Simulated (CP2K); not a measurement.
# GFN0-xTB run of C2H7NSi (SMILES CC1N[SiH2]1)

What is the energy difference between two shapes of C2H7NSi at GFN0-xTB? 

The calculation is run with CP2K 2026.2.

## (1) The system as given

C2H7NSi: 11 atoms, total charge 0, spin state singlet. SMILES: `CC1N[SiH2]1`. The shape is that of a GFN2-xTB optimisation.

Bond lengths: C1–C2 1.508 Å, C2–N3 1.483 Å, C2–Si4 1.872 Å, N3–Si4 1.722 Å, C1–H5 1.086 Å, C1–H6 1.091 Å, C1–H7 1.089 Å, C2–H8 1.089 Å, N3–H9 1.008 Å, Si4–H10 1.453 Å, Si4–H11 1.448 Å. Some angles: C1–C2–N3 114.3°, C1–C2–Si4 124.8°, N3–C2–Si4 60.5°, C2–N3–Si4 71.0°, C2–Si4–N3 48.5°, C1–C2–H8 112.5°, N3–C2–H8 115.4°, Si4–C2–H8 118.3°, C2–C1–H5 109.9°, C2–C1–H6 110.8°.

## (2) Energy and gradient at GFN0-xTB

File qs.inp:

```
&GLOBAL
  PROJECT_NAME qs
  RUN_TYPE ENERGY_FORCE
  PRINT_LEVEL MEDIUM
&END GLOBAL

&FORCE_EVAL
  METHOD QS
  &DFT
    CHARGE 0
    MULTIPLICITY 1
    &QS
      METHOD XTB
      EPS_DEFAULT 1.0E-10
      &XTB
        GFN_TYPE 0
        CHECK_ATOMIC_CHARGES F
      &END XTB
    &END QS
    &POISSON
      PERIODIC NONE
      POISSON_SOLVER ANALYTIC
    &END POISSON
    &SCF
      SCF_GUESS ATOMIC
      EPS_SCF 1.0E-07
      MAX_SCF 150
      ADDED_MOS 4
      &DIAGONALIZATION
        ALGORITHM STANDARD
      &END DIAGONALIZATION
      &MIXING
        METHOD DIRECT_P_MIXING
        ALPHA 0.4
      &END MIXING
    &END SCF
    &PRINT
      &MOMENTS
        PERIODIC F
        REFERENCE COM
        MAX_MOMENT 1
      &END MOMENTS
      &MO ON
        ENERGIES T
        OCCUPATION_NUMBERS T
        NDIGITS 6
        &EACH
          QS_SCF 0
        &END EACH
        ADD_LAST NUMERIC
      &END MO
      &HIRSHFELD OFF
      &END HIRSHFELD
    &END PRINT
  &END DFT
  &SUBSYS
    &CELL
      ABC [angstrom] 11.7 11.7 11.4
      PERIODIC NONE
    &END CELL
    &COORD
      C     -0.789170     1.254380    -0.221520
      C      0.237760     0.308930     0.350090
      N     -0.296890    -1.026850     0.709270
      Si     0.893580    -1.211960    -0.521720
      H     -1.423710     0.728290    -0.929240
      H     -1.420670     1.663880     0.567660
      H     -0.298460     2.081350    -0.731720
      H      0.863580     0.780500     1.105710
      H     -0.317810    -1.306270     1.677210
      H      2.260220    -1.619870    -0.242650
      H      0.291560    -1.652370    -1.763090
    &END COORD
    &TOPOLOGY
      &CENTER_COORDINATES
      &END CENTER_COORDINATES
    &END TOPOLOGY
  &END SUBSYS
  &PRINT
    &FORCES ON
    &END FORCES
  &END PRINT
&END FORCE_EVAL
```

Launch:

```bash
$ OMP_NUM_THREADS=1 cp2k.psmp qs.inp > qs.out
```

The log of the run:

```text
CP2K| version string:                                       CP2K version 2026.2
[...]
 GLOBAL| Method name                                                        CP2K
[...]
 GLOBAL| Run type                                                   ENERGY_FORCE
[...]
                             - Atoms:                                         11
[...]
                             - Spherical basis functions:                     35
[...]
 Number of electrons:                                                         24
[...]
 TB_DIPOLE| Moment [Debye]          2.75284234      -0.65165427      -2.15885845
 TB_DIPOLE| Derivative [a.u.]       0.00000000       0.00000000       0.00000000
[...]
 ENERGY| Total FORCE_EVAL ( QS ) energy [hartree]            -12.843007374148321
 FORCES| Atomic forces [hartree/bohr]
 FORCES|   Atom     x               y               z               |f|
 FORCES|      1 -8.15053484E-04 -1.49768701E-03  4.85946646E-03   5.14993134E-03
 FORCES|      2  8.65243202E-03 -5.54348460E-03 -9.98078223E-03   1.43251812E-02
 FORCES|      3 -6.95367386E-03  1.56296936E-03  3.97699671E-03   8.16167607E-03
 FORCES|      4  9.45421863E-03  3.00748328E-03 -7.44406025E-03   1.24032753E-02
 FORCES|      5 -1.48963971E-03 -1.26079690E-03 -2.63370695E-03   3.27796394E-03
 FORCES|      6 -2.21574924E-03  1.52242296E-03  1.30044247E-03   2.98638025E-03
 FORCES|      7  1.13204204E-03  7.86729374E-05 -3.29334599E-04   1.18159633E-03
 FORCES|      8 -1.53446591E-03 -1.74749331E-03  7.22329728E-04   2.43517530E-03
 FORCES|      9  2.15547803E-04  1.84322832E-04  4.16780598E-03   4.17744449E-03
 FORCES|     10 -1.05536100E-02  1.29052570E-03 -1.11537766E-03   1.06905663E-02
 FORCES|     11  4.10795171E-03  2.40306475E-03  6.47622033E-03   8.03687858E-03
 FORCES| Sum    -1.91686944E-16 -6.93889390E-17 -2.84494650E-16
 FORCES| Total atomic force                                       3.49994165E-16
[...]
```

Run time: 0.4 s. Hardware: 1 thread of Arm Neoverse N1, shared host; peak memory 0.14 GiB.

## (3) The distorted shape at the same level

File molecule.inp:

```
&GLOBAL
  PROJECT molecule
  RUN_TYPE ENERGY_FORCE
  PRINT_LEVEL MEDIUM
&END GLOBAL
&FORCE_EVAL
  METHOD QUICKSTEP
  &DFT
    &QS
      METHOD XTB
      EPS_DEFAULT 1.0E-10
      &XTB
        GFN_TYPE 0
        CHECK_ATOMIC_CHARGES F
      &END XTB
    &END QS
    &POISSON
      PERIODIC NONE
      POISSON_SOLVER ANALYTIC
    &END POISSON
    &SCF
      SCF_GUESS ATOMIC
      EPS_SCF 1.0E-07
      MAX_SCF 150
      ADDED_MOS 4
      &DIAGONALIZATION
        ALGORITHM STANDARD
      &END DIAGONALIZATION
      &MIXING
        METHOD DIRECT_P_MIXING
        ALPHA 0.4
      &END MIXING
    &END SCF
    &PRINT
      &MOMENTS
        PERIODIC F
        REFERENCE COM
        MAX_MOMENT 1
      &END MOMENTS
      &MO ON
        ENERGIES T
        OCCUPATION_NUMBERS T
        NDIGITS 6
        &EACH
          QS_SCF 0
        &END EACH
        ADD_LAST NUMERIC
      &END MO
      &HIRSHFELD OFF
      &END HIRSHFELD
    &END PRINT
  &END DFT
  &SUBSYS
    &CELL
      ABC 11.8 11.6 11.5
      PERIODIC NONE
    &END CELL
    &COORD
      C     -0.682648     1.309120    -0.219819
      C      0.353816     0.252591     0.306960
      N     -0.327384    -0.995125     0.780582
      Si     0.979136    -1.138751    -0.614639
      H     -1.360858     0.865887    -0.815413
      H     -1.374540     1.666056     0.618493
      H     -0.299559     1.998743    -0.616666
      H      0.842259     0.833202     1.014624
      H     -0.420420    -1.367660     1.756291
      H      2.409010    -1.651062    -0.330447
      H      0.323664    -1.600976    -1.792741
    &END COORD
    &TOPOLOGY
      &CENTER_COORDINATES
      &END CENTER_COORDINATES
    &END TOPOLOGY
  &END SUBSYS
  &PRINT
    &FORCES ON
    &END FORCES
  &END PRINT
&END FORCE_EVAL
```

Launch:

```bash
$ OMP_NUM_THREADS=1 cp2k.psmp molecule.inp > molecule.out
```

The log of the run:

```text
CP2K| version string:                                       CP2K version 2026.2
[...]
 GLOBAL| Method name                                                        CP2K
[...]
 GLOBAL| Run type                                                   ENERGY_FORCE
[...]
                             - Atoms:                                         11
[...]
                             - Spherical basis functions:                     35
[...]
 Number of electrons:                                                         24
[...]
 TB_DIPOLE| Moment [Debye]          3.98960932      -0.02815858      -3.94184319
 TB_DIPOLE| Derivative [a.u.]       0.00000000       0.00000000       0.00000000
[...]
 ENERGY| Total FORCE_EVAL ( QS ) energy [hartree]            -12.773313949782960
 FORCES| Atomic forces [hartree/bohr]
 FORCES|   Atom     x               y               z               |f|
 FORCES|      1 -9.89242847E-02 -1.92204987E-01  1.79886108E-01   2.81225502E-01
 FORCES|      2 -5.15327393E-02  1.97545624E-02 -4.34949065E-03   5.53604915E-02
 FORCES|      3  9.72065086E-03 -1.13159094E-02 -5.56334403E-03   1.59214213E-02
 FORCES|      4  2.46161890E-02 -2.72961068E-02  4.95261384E-03   3.70885776E-02
 FORCES|      5 -4.57982059E-02 -3.87464524E-02 -5.26351393E-02   7.98074002E-02
 FORCES|      6  2.32606455E-02 -5.48312238E-03 -8.47461750E-03   2.53562892E-02
 FORCES|      7  1.26981063E-01  2.17580755E-01 -1.22219887E-01   2.80005850E-01
 FORCES|      8  3.06018215E-02  9.07257634E-03  3.16385439E-02   4.49419690E-02
 FORCES|      9  9.02946657E-03  1.91707380E-02 -1.92649211E-02   2.86388835E-02
 FORCES|     10 -3.00015715E-02  9.19328685E-03 -5.14166051E-03   3.17969729E-02
 FORCES|     11  2.04696532E-03  2.74659975E-04  1.17179452E-03   2.37457523E-03
 FORCES| Sum     6.41847686E-17  2.32398736E-16 -5.29090660E-17
 FORCES| Total atomic force                                       2.46836436E-16
[...]
```

Wall time 0.4 s (1 thread of Arm Neoverse N1, shared host); peak memory 0.14 GiB.

## (4) What came out

Level: GFN0-xTB.

| quantity | value |
| --- | --- |
| first shape: total energy | -12.84301 Eh |
| first shape: dipole moment (from atomic charges alone) | 3.56 D |
| first shape: HOMO energy | -10.86 eV |
| first shape: LUMO energy | -6.87 eV |
| first shape: HOMO–LUMO gap | 4.00 eV |
| first shape: dispersion energy | -7.61 kJ/mol |
| first shape: largest force on an atom | 0.737 eV/Å |
| distorted shape: total energy | -12.77331 Eh |
| distorted shape: dipole moment (from atomic charges alone) | 5.61 D |
| distorted shape: HOMO energy | -11.17 eV |
| distorted shape: LUMO energy | -7.31 eV |
| distorted shape: HOMO–LUMO gap | 3.86 eV |
| distorted shape: dispersion energy | -7.34 kJ/mol |
| distorted shape: largest force on an atom | 14.461 eV/Å |
| energy change with the atoms displaced | 1.896 eV |

With the atoms displaced the energy rises by 1.90 eV (44 kcal/mol). The first shape isn't relaxed at this level, so the change isn't measured from a minimum. The largest force (first shape) is 0.74 eV/Å: the shape isn't a stationary point for this species at this level. The dipole (first shape) comes from point charges on the atoms alone, without atomic dipoles, so it is partial. The dipole (distorted shape) comes from point charges on the atoms alone, without atomic dipoles, so it is partial.
